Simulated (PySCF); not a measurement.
# Solver options tried on CdF

The same problem is solved with other solver options, one edit a run.

Computed with PySCF 2.14.0. Level: method and basis as typed in the scripts.

3 further runs of the same task are left out: 2 for a known fault of the program, 1 that didn't finish.

## 1. The starting structure

CdF: 2 atoms, charge 0, spin multiplicity 2.

Bond lengths: Cd1–F2 1.780 Å.

## 2. Base script

input.py reads:

```python
from pyscf import gto, scf, mp

mol = gto.M(
    atom='Cd 0 0 0; F 0 0 1.78',
    basis='ano-rcc-vdzp',
    charge=0,
    spin=1,
    verbose=4,
)
mf = scf.UHF(mol)
mf = mf.sfx2c1e()
mf.kernel()
mp.MP2(mf).kernel()
mf.dip_moment()
print('orbital energies (hartree):', [e[max(0, n-3):n+3].round(4) for e, n in zip(mf.mo_energy, mol.nelec)])
```

Command:

```console
> OMP_NUM_THREADS=1 python input.py
```

The log of this run is left out.

It gives: E(SCF) = -5690.803029 Eh, 12 cycles, E(MP2) − E(SCF) = -0.63055 Eh, ⟨S²⟩ = 0.753, μ = 3.10 D (of the SCF density).

The bond length is a typed value, not an optimised one.

## 3. Level shift -0.2 hartree

Run 1 changes level shift: none → -0.2 hartree.

Changes to input.py since step 2:

```diff
@@ -11,2 +11,3 @@
 mf = mf.sfx2c1e()
+mf.level_shift = -0.2
 mf.kernel()
```

Command:

```console
> OMP_NUM_THREADS=1 python input.py
```

The log of the run:

```text
PySCF version 2.14.0

[INPUT] verbose = 4
[INPUT] num. atoms = 2
[INPUT] num. electrons = 57
[INPUT] charge = 0
[INPUT] spin (= nelec alpha-beta = 2S) = 1
[INPUT] symmetry False subgroup None
[INPUT] Mole.unit = angstrom
[INPUT] Symbol           X                Y                Z      unit          X                Y                Z       unit  Magmom
[INPUT]  1 Cd     0.000000000000   0.000000000000   0.000000000000 AA    0.000000000000   0.000000000000   0.000000000000 Bohr   0.0
[INPUT]  2 F      0.000000000000   0.000000000000   1.780000000000 AA    0.000000000000   0.000000000000   3.363712501726 Bohr   0.0

nuclear repulsion = 128.429525346876
number of shells = 7
number of NR pGTOs = 246
number of NR cGTOs = 57
basis = ano-rcc-vdzp
ecp = {}

******** <class 'pyscf.x2c.sfx2c1e.sfX2C1eUHF'> ********
method = sfX2C1eUHF
initial guess = minao
damping factor = 0
level_shift factor = -0.2
DIIS = <class 'pyscf.scf.diis.CDIIS'>
diis_start_cycle = 1
diis_space = 8
diis_damp = 0
SCF conv_tol = 1e-09
SCF conv_tol_grad = None
SCF max_cycles = 50
direct_scf = True
direct_scf_tol = 1e-13
number electrons alpha = 29  beta = 28

******** <class 'pyscf.x2c.sfx2c1e.SpinFreeX2CHelper'> ********
approx = 1e
xuncontract = 1
Set gradient conv threshold to 3.16228e-05
init E= -5690.87073647708
[... the frontier-level lines of each cycle are left out ...]

cycle= 1 E= -5690.73376012605  delta_E= 0.137  |g|= 0.407  |ddm|=  1.3
cycle= 2 E= -5690.69820064292  delta_E= 0.0356  |g|= 0.524  |ddm|= 0.668
cycle= 3 E= -5690.79255734786  delta_E= -0.0944  |g|= 0.121  |ddm|= 0.53
cycle= 4 E= -5690.80171865169  delta_E= -0.00916  |g|= 0.0473  |ddm|= 0.298
cycle= 5 E= -5690.80250626017  delta_E= -0.000788  |g|= 0.0176  |ddm|= 0.128
cycle= 6 E= -5690.80292077297  delta_E= -0.000415  |g|= 0.00985  |ddm|= 0.103
cycle= 7 E= -5690.80299248121  delta_E= -7.17e-05  |g|= 0.00434  |ddm|= 0.0505
cycle= 8 E= -5690.80301461888  delta_E= -2.21e-05  |g|= 0.00273  |ddm|= 0.0345
cycle= 9 E= -5690.80302261174  delta_E= -7.99e-06  |g|= 0.00171  |ddm|= 0.023
cycle= 10 E= -5690.80302556653  delta_E= -2.95e-06  |g|= 0.00118  |ddm|= 0.0161
[... 5 lines of further cycles left out ...]
cycle= 16 E= -5690.80302859636  delta_E= -7.33e-08  |g|= 0.000198  |ddm|= 0.0032
cycle= 17 E= -5690.80302864006  delta_E= -4.37e-08  |g|= 0.000153  |ddm|= 0.00249
cycle= 18 E= -5690.80302866634  delta_E= -2.63e-08  |g|= 0.000119  |ddm|= 0.00194
cycle= 19 E= -5690.80302868219  delta_E= -1.59e-08  |g|= 9.22e-05  |ddm|= 0.00152
cycle= 20 E= -5690.8030286918  delta_E= -9.61e-09  |g|= 7.17e-05  |ddm|= 0.00118
cycle= 21 E= -5690.80302869762  delta_E= -5.82e-09  |g|= 5.58e-05  |ddm|= 0.000922
cycle= 22 E= -5690.80302870117  delta_E= -3.55e-09  |g|= 4.35e-05  |ddm|= 0.000719
cycle= 23 E= -5690.80302870332  delta_E= -2.15e-09  |g|= 3.39e-05  |ddm|= 0.000561
cycle= 24 E= -5690.80302870462  delta_E= -1.31e-09  |g|= 2.64e-05  |ddm|= 0.000438
cycle= 25 E= -5690.80302870542  delta_E= -7.91e-10  |g|= 2.06e-05  |ddm|= 0.000341
Extra cycle  E= -5690.80302870642  delta_E= -1.01e-09  |g|= 1.14e-05  |ddm|= 8.89e-05
converged SCF energy = -5690.80302870642  <S^2> = 0.75308188  2S+1 = 2.0030795

******** <class 'pyscf.mp.ump2.UMP2'> ********
nocc = (np.int64(29), np.int64(28)), nmo = (57, 57)
E(UMP2) = -5691.43357532378  E_corr = -0.630546617361048
E(SCS-UMP2) = -5691.37115781965  E_corr = -0.568129113222883
E_corr(same-spin) = -0.217530954935048
E_corr(oppo-spin) = -0.413015662426
Dipole moment(X, Y, Z, Debye):  0.00000,  0.00000, -3.09697
orbital energies (hartree): [array([-0.5513, -0.5513, -0.3092,  0.0488,  0.0488,  0.1472]), array([-0.5485, -0.5485, -0.5293,  0.0075,  0.0894,  0.0894])]
```

It took 8.6 s on 1 thread of Arm Neoverse V1, shared host.

Result: E(SCF) = -5690.803029 Eh (no change), 25 cycles, E(MP2) − E(SCF) = -0.63055 Eh, ⟨S²⟩ = 0.753, μ = 3.10 D (of the SCF density).

## 4. Initial guess atom

Run 2 changes initial guess: minao → atom.

Changes to input.py since step 2:

```diff
@@ -11,2 +11,3 @@
 mf = mf.sfx2c1e()
+mf.init_guess = 'atom'
 mf.kernel()
```

Command:

```console
> OMP_NUM_THREADS=1 python input.py
```

The log of the run:

```text
PySCF version 2.14.0

[INPUT] verbose = 4
[INPUT] num. atoms = 2
[INPUT] num. electrons = 57
[INPUT] charge = 0
[INPUT] spin (= nelec alpha-beta = 2S) = 1
[INPUT] symmetry False subgroup None
[INPUT] Mole.unit = angstrom
[INPUT] Symbol           X                Y                Z      unit          X                Y                Z       unit  Magmom
[INPUT]  1 Cd     0.000000000000   0.000000000000   0.000000000000 AA    0.000000000000   0.000000000000   0.000000000000 Bohr   0.0
[INPUT]  2 F      0.000000000000   0.000000000000   1.780000000000 AA    0.000000000000   0.000000000000   3.363712501726 Bohr   0.0

nuclear repulsion = 128.429525346876
number of shells = 7
number of NR pGTOs = 246
number of NR cGTOs = 57
basis = ano-rcc-vdzp
ecp = {}

******** <class 'pyscf.x2c.sfx2c1e.sfX2C1eUHF'> ********
method = sfX2C1eUHF
initial guess = atom
damping factor = 0
level_shift factor = 0
DIIS = <class 'pyscf.scf.diis.CDIIS'>
diis_start_cycle = 1
diis_space = 8
diis_damp = 0
SCF conv_tol = 1e-09
SCF conv_tol_grad = None
SCF max_cycles = 50
direct_scf = True
direct_scf_tol = 1e-13
number electrons alpha = 29  beta = 28

******** <class 'pyscf.x2c.sfx2c1e.SpinFreeX2CHelper'> ********
approx = 1e
xuncontract = 1
Set gradient conv threshold to 3.16228e-05
Spherically averaged atomic HF for {'F', 'Cd'}

******** <class 'pyscf.scf.atom_hf.AtomSphAverageRHF'> ********
method = AtomSphAverageRHF
initial guess = minao
damping factor = 0
level_shift factor = 0
DIIS = <class 'pyscf.scf.diis.CDIIS'>
diis_start_cycle = 1
diis_space = 8
diis_damp = 0
SCF conv_tol = 1e-09
SCF conv_tol_grad = None
SCF max_cycles = 50
direct_scf = True
direct_scf_tol = 1e-13
atom = Cd
Set gradient conv threshold to 3.16228e-05
Initial guess from minao.
init E= -5330.01032376587
cycle= 1 E= -5330.30486543526  delta_E= -0.295  |g|=    0  |ddm|= 0.587
cycle= 2 E= -5330.32010342105  delta_E= -0.0152  |g|=    0  |ddm|= 0.243
cycle= 3 E= -5330.32958784572  delta_E= -0.00948  |g|=    0  |ddm|= 0.101
cycle= 4 E= -5330.32965942398  delta_E= -7.16e-05  |g|=    0  |ddm|= 0.0154
cycle= 5 E= -5330.32965965286  delta_E= -2.29e-07  |g|=    0  |ddm|= 0.00102
cycle= 6 E= -5330.32965965352  delta_E= -6.54e-10  |g|=    0  |ddm|= 4.52e-05
Extra cycle  E= -5330.32965965353  delta_E= -1e-11  |g|=    0  |ddm|= 7.2e-07
Atomic HF for atom  Cd  converged. SCF energy = -5330.32965965353

******** <class 'pyscf.scf.atom_hf.AtomSphAverageRHF'> ********
method = AtomSphAverageRHF
initial guess = minao
damping factor = 0
level_shift factor = 0
DIIS = <class 'pyscf.scf.diis.CDIIS'>
diis_start_cycle = 1
diis_space = 8
diis_damp = 0
SCF conv_tol = 1e-09
SCF conv_tol_grad = None
SCF max_cycles = 50
direct_scf = True
direct_scf_tol = 1e-13
atom = F
Set gradient conv threshold to 3.16228e-05
Initial guess from minao.
init E= -99.0507353221401
cycle= 1 E= -99.0513310836378  delta_E= -0.000596  |g|=    0  |ddm|= 0.0502
cycle= 2 E= -99.0514486079154  delta_E= -0.000118  |g|=    0  |ddm|= 0.023
cycle= 3 E= -99.0514889466002  delta_E= -4.03e-05  |g|=    0  |ddm|= 0.00852
cycle= 4 E= -99.0514891337644  delta_E= -1.87e-07  |g|=    0  |ddm|= 0.00051
cycle= 5 E= -99.0514891338078  delta_E= -4.34e-11  |g|=    0  |ddm|= 7.78e-06
Extra cycle  E= -99.0514891338078  delta_E= 2.84e-14  |g|=    0  |ddm|= 5.86e-09
Atomic HF for atom  F  converged. SCF energy = -99.0514891338078

init E= -5690.36102539196
[... the frontier-level lines of each cycle are left out ...]

cycle= 1 E= -5690.69889983937  delta_E= -0.338  |g|= 0.499  |ddm|= 1.32
cycle= 2 E= -5690.74986953247  delta_E= -0.051  |g|= 0.393  |ddm|= 0.581
cycle= 3 E= -5690.80097138763  delta_E= -0.0511  |g|= 0.0367  |ddm|= 0.213
cycle= 4 E= -5690.80256862067  delta_E= -0.0016  |g|= 0.0189  |ddm|= 0.0921
cycle= 5 E= -5690.80295455852  delta_E= -0.000386  |g|= 0.00657  |ddm|= 0.0461
cycle= 6 E= -5690.80302438429  delta_E= -6.98e-05  |g|= 0.00153  |ddm|= 0.0253
cycle= 7 E= -5690.80302837397  delta_E= -3.99e-06  |g|= 0.000459  |ddm|= 0.0051
cycle= 8 E= -5690.80302867827  delta_E= -3.04e-07  |g|= 0.000142  |ddm|= 0.00107
cycle= 9 E= -5690.80302870398  delta_E= -2.57e-08  |g|= 4.61e-05  |ddm|= 0.000313
cycle= 10 E= -5690.80302870641  delta_E= -2.43e-09  |g|= 1.21e-05  |ddm|= 9.34e-05
cycle= 11 E= -5690.80302870664  delta_E= -2.3e-10  |g|= 2.96e-06  |ddm|= 3.08e-05
Extra cycle  E= -5690.80302870665  delta_E= -7.28e-12  |g|= 1.6e-06  |ddm|= 4.71e-06
converged SCF energy = -5690.80302870665  <S^2> = 0.75308166  2S+1 = 2.0030793

******** <class 'pyscf.mp.ump2.UMP2'> ********
nocc = (np.int64(29), np.int64(28)), nmo = (57, 57)
E(UMP2) = -5691.43357395816  E_corr = -0.630545251516302
E(SCS-UMP2) = -5691.3711566087  E_corr = -0.568127902058055
E_corr(same-spin) = -0.217530461263277
E_corr(oppo-spin) = -0.413014790253025
Dipole moment(X, Y, Z, Debye):  0.00000,  0.00000, -3.09680
orbital energies (hartree): [array([-0.5513, -0.5513, -0.3092,  0.0488,  0.0488,  0.1472]), array([-0.5485, -0.5485, -0.5294,  0.0075,  0.0894,  0.0894])]
```

It took 12 s on 1 thread of Arm Neoverse V1, shared host.

This run: E(SCF) = -5690.803029 Eh (no change), 11 cycles, E(MP2) − E(SCF) = -0.63055 Eh, ⟨S²⟩ = 0.753, μ = 3.10 D (of the SCF density).

## 5. Point-group symmetry on

Run 3 changes point-group symmetry: off → on.

Changes to input.py since step 2:

```diff
@@ -7,2 +7,3 @@
     spin=1,
+    symmetry=True,
     verbose=4,
```

Command:

```console
> OMP_NUM_THREADS=1 python input.py
```

The log of the run:

```text
[lines on the frontier levels of each cycle are left out]
PySCF version 2.14.0

[INPUT] verbose = 4
[INPUT] num. atoms = 2
[INPUT] num. electrons = 57
[INPUT] charge = 0
[INPUT] spin (= nelec alpha-beta = 2S) = 1
[INPUT] symmetry True subgroup None
[INPUT] Mole.unit = angstrom
[INPUT] Symbol           X                Y                Z      unit          X                Y                Z       unit  Magmom
[INPUT]  1 Cd     0.000000000000   0.000000000000   0.000000000000 AA    0.000000000000   0.000000000000   0.000000000000 Bohr   0.0
[INPUT]  2 F      0.000000000000   0.000000000000   1.780000000000 AA    0.000000000000   0.000000000000   3.363712501726 Bohr   0.0

nuclear repulsion = 128.429525346876
point group symmetry = Coov
symmetry origin: [0.        0.        0.5311125]
symmetry axis x: [1. 0. 0.]
symmetry axis y: [0. 1. 0.]
symmetry axis z: [0. 0. 1.]
num. orbitals of irrep A1 = 21
num. orbitals of irrep E1x = 12
num. orbitals of irrep E1y = 12
num. orbitals of irrep E2x = 5
num. orbitals of irrep E2y = 5
num. orbitals of irrep E3x = 1
num. orbitals of irrep E3y = 1
number of shells = 7
number of NR pGTOs = 246
number of NR cGTOs = 57
basis = ano-rcc-vdzp
ecp = {}

******** <class 'pyscf.x2c.sfx2c1e.sfX2C1eSymAdaptedUHF'> ********
method = sfX2C1eSymAdaptedUHF
initial guess = minao
damping factor = 0
level_shift factor = 0
DIIS = <class 'pyscf.scf.diis.CDIIS'>
diis_start_cycle = 1
diis_space = 8
diis_damp = 0
SCF conv_tol = 1e-09
SCF conv_tol_grad = None
SCF max_cycles = 50
direct_scf = True
direct_scf_tol = 1e-13
number electrons alpha = 29  beta = 28

******** <class 'pyscf.x2c.sfx2c1e.SpinFreeX2CHelper'> ********
approx = 1e
xuncontract = 1
Freeze 0 electrons in irreps []
    57 free electrons in irreps A1 E1x E1y E2x E2y E3x E3y
Set gradient conv threshold to 3.16228e-05
init E= -5690.87073647708

cycle= 1 E= -5690.72268456983  delta_E= 0.148  |g|= 0.411  |ddm|=  1.3
cycle= 2 E= -5690.75978546725  delta_E= -0.0371  |g|= 0.343  |ddm|= 0.529
cycle= 3 E= -5690.80112365035  delta_E= -0.0413  |g|= 0.0287  |ddm|= 0.19
cycle= 4 E= -5690.80275719152  delta_E= -0.00163  |g|= 0.0105  |ddm|= 0.106
cycle= 5 E= -5690.80300008102  delta_E= -0.000243  |g|= 0.00409  |ddm|= 0.0464
cycle= 6 E= -5690.80302354009  delta_E= -2.35e-05  |g|= 0.00181  |ddm|= 0.0126
cycle= 7 E= -5690.80302758039  delta_E= -4.04e-06  |g|= 0.000768  |ddm|= 0.00434
cycle= 8 E= -5690.80302840912  delta_E= -8.29e-07  |g|= 0.000354  |ddm|= 0.00154
cycle= 9 E= -5690.80302864994  delta_E= -2.41e-07  |g|= 0.00015  |ddm|= 0.000966
cycle= 10 E= -5690.80302870048  delta_E= -5.05e-08  |g|= 5.18e-05  |ddm|= 0.00049
cycle= 11 E= -5690.80302870629  delta_E= -5.81e-09  |g|= 1.49e-05  |ddm|= 0.000174
cycle= 12 E= -5690.80302870662  delta_E= -3.35e-10  |g|= 5.52e-06  |ddm|= 3.56e-05
Extra cycle  E= -5690.80302870664  delta_E= -1.82e-11  |g|= 3.39e-06  |ddm|= 6.09e-06
converged SCF energy = -5690.80302870664  <S^2> = 0.7530814  2S+1 = 2.003079

******** <class 'pyscf.mp.ump2.UMP2'> ********
nocc = (np.int64(29), np.int64(28)), nmo = (57, 57)
E(UMP2) = -5691.43357392034  E_corr = -0.630545213705697
E(SCS-UMP2) = -5691.37115657892  E_corr = -0.568127872284906
E_corr(same-spin) = -0.217530443263766
E_corr(oppo-spin) = -0.413014770441931
Dipole moment(X, Y, Z, Debye):  0.00000, -0.00000, -3.09681
orbital energies (hartree): [array([-0.5513, -0.5513, -0.3092,  0.0488,  0.0488,  0.1472]), array([-0.5485, -0.5485, -0.5294,  0.0075,  0.0894,  0.0894])]
```

Wall time 8.2 s (1 thread of Arm Neoverse V1, shared host).

Result: E(SCF) = -5690.803029 Eh (no change), 12 cycles, E(MP2) − E(SCF) = -0.63055 Eh, ⟨S²⟩ = 0.753, μ = 3.10 D (of the SCF density).

## 6. Damping 0.5

Run 4 changes damping: none → 0.5.

Changes to input.py since step 2:

```diff
@@ -11,2 +11,4 @@
 mf = mf.sfx2c1e()
+mf.damp = 0.5
+mf.diis_start_cycle = 8
 mf.kernel()
```

Command:

```console
> OMP_NUM_THREADS=1 python input.py
```

The log of the run:

```text
PySCF version 2.14.0

[INPUT] verbose = 4
[INPUT] num. atoms = 2
[INPUT] num. electrons = 57
[INPUT] charge = 0
[INPUT] spin (= nelec alpha-beta = 2S) = 1
[INPUT] symmetry False subgroup None
[INPUT] Mole.unit = angstrom
[INPUT] Symbol           X                Y                Z      unit          X                Y                Z       unit  Magmom
[INPUT]  1 Cd     0.000000000000   0.000000000000   0.000000000000 AA    0.000000000000   0.000000000000   0.000000000000 Bohr   0.0
[INPUT]  2 F      0.000000000000   0.000000000000   1.780000000000 AA    0.000000000000   0.000000000000   3.363712501726 Bohr   0.0

nuclear repulsion = 128.429525346876
number of shells = 7
number of NR pGTOs = 246
number of NR cGTOs = 57
basis = ano-rcc-vdzp
ecp = {}

******** <class 'pyscf.x2c.sfx2c1e.sfX2C1eUHF'> ********
method = sfX2C1eUHF
initial guess = minao
damping factor = 0.5
level_shift factor = 0
DIIS = <class 'pyscf.scf.diis.CDIIS'>
diis_start_cycle = 8
diis_space = 8
diis_damp = 0
SCF conv_tol = 1e-09
SCF conv_tol_grad = None
SCF max_cycles = 50
direct_scf = True
direct_scf_tol = 1e-13
number electrons alpha = 29  beta = 28

******** <class 'pyscf.x2c.sfx2c1e.SpinFreeX2CHelper'> ********
approx = 1e
xuncontract = 1
Set gradient conv threshold to 3.16228e-05
init E= -5690.87073647708
[... the frontier-level lines of each cycle are left out ...]

cycle= 1 E= -5690.72268456982  delta_E= 0.148  |g|= 0.411  |ddm|=  1.3
cycle= 2 E= -5690.7920921201  delta_E= -0.0694  |g|= 0.0911  |ddm|= 0.281
cycle= 3 E= -5690.79821229522  delta_E= -0.00612  |g|= 0.0518  |ddm|= 0.113
cycle= 4 E= -5690.80065187208  delta_E= -0.00244  |g|= 0.034  |ddm|= 0.0731
cycle= 5 E= -5690.80180957722  delta_E= -0.00116  |g|= 0.0233  |ddm|= 0.0504
cycle= 6 E= -5690.80238623114  delta_E= -0.000577  |g|= 0.0164  |ddm|= 0.0357
cycle= 7 E= -5690.80268284958  delta_E= -0.000297  |g|= 0.0118  |ddm|= 0.0256
cycle= 8 E= -5690.80294596882  delta_E= -0.000263  |g|= 0.00562  |ddm|= 0.0369
cycle= 9 E= -5690.80300612506  delta_E= -6.02e-05  |g|= 0.00293  |ddm|= 0.0172
cycle= 10 E= -5690.80302758295  delta_E= -2.15e-05  |g|= 0.000722  |ddm|= 0.0161
cycle= 11 E= -5690.80302855978  delta_E= -9.77e-07  |g|= 0.000233  |ddm|= 0.00199
cycle= 12 E= -5690.80302868311  delta_E= -1.23e-07  |g|= 0.000101  |ddm|= 0.000708
cycle= 13 E= -5690.80302870401  delta_E= -2.09e-08  |g|= 3.84e-05  |ddm|= 0.00031
cycle= 14 E= -5690.80302870632  delta_E= -2.31e-09  |g|= 1.67e-05  |ddm|= 9.79e-05
cycle= 15 E= -5690.8030287066  delta_E= -2.73e-10  |g|= 6.28e-06  |ddm|= 2.65e-05
Extra cycle  E= -5690.80302870663  delta_E= -3.64e-11  |g|= 4.03e-06  |ddm|= 7.05e-06
converged SCF energy = -5690.80302870663  <S^2> = 0.75308144  2S+1 = 2.0030791

******** <class 'pyscf.mp.ump2.UMP2'> ********
nocc = (np.int64(29), np.int64(28)), nmo = (57, 57)
E(UMP2) = -5691.43357425209  E_corr = -0.630545545460314
E(SCS-UMP2) = -5691.37115688739  E_corr = -0.568128180755498
E_corr(same-spin) = -0.217530546688706
E_corr(oppo-spin) = -0.413014998771607
Dipole moment(X, Y, Z, Debye):  0.00000,  0.00000, -3.09680
orbital energies (hartree): [array([-0.5513, -0.5513, -0.3092,  0.0488,  0.0488,  0.1472]), array([-0.5485, -0.5485, -0.5294,  0.0075,  0.0894,  0.0894])]
```

Wall time 8.2 s (1 thread of Arm Neoverse V1, shared host).

Result: E(SCF) = -5690.803029 Eh (no change), 15 cycles, E(MP2) − E(SCF) = -0.63055 Eh, ⟨S²⟩ = 0.753, μ = 3.10 D (of the SCF density).

The script also starts DIIS later, which adds to the count of cycles.

## 7. All runs together

```csv
run,E(SCF) (hartree),from base (eV),cycles,"gap, α spin (eV)",SCF dipole (D),after the SCF
base,-5690.803029,0,12,9.74,3.10,MP2 correlation -17.158 eV
level shift -0.2 hartree,-5690.803029,0.0000,25,9.74,3.10,MP2 correlation -17.158 eV
initial guess atom,-5690.803029,0.0000,11,9.74,3.10,MP2 correlation -17.158 eV
point-group symmetry on,-5690.803029,0.0000,12,9.74,3.10,MP2 correlation -17.158 eV
damping 0.5,-5690.803029,0.0000,15,9.74,3.10,MP2 correlation -17.158 eV
```

Wall time on 1 thread of Arm Neoverse V1, shared host, start-up included: base 9.9 s; level shift -0.2 hartree 8.6 s; initial guess atom 12 s; point-group symmetry on 8.2 s; damping 0.5 8.2 s.

Distance from each run's final energy (log10 hartree) by cycle:

```csv
run,cycle 1,cycle 2,cycle 3,cycle 5,cycle 8,cycle 12
base,-1.1,-1.4,-2.7,-4.5,-6.5,-10.7
level shift -0.2 hartree,-1.2,-1.0,-2.0,-3.3,-4.9,-6.0
initial guess atom,-1.0,-1.3,-2.7,-4.1,-7.5,done
point-group symmetry on,-1.1,-1.4,-2.7,-4.5,-6.5,-10.7
damping 0.5,-1.1,-2.0,-2.3,-2.9,-4.1,-7.6
```

**Reading.** No change of the SCF energy comes from level shift -0.2 hartree or initial guess atom or point-group symmetry on or damping 0.5. The base needs 12 cycles and the run with level shift -0.2 hartree needs 25.
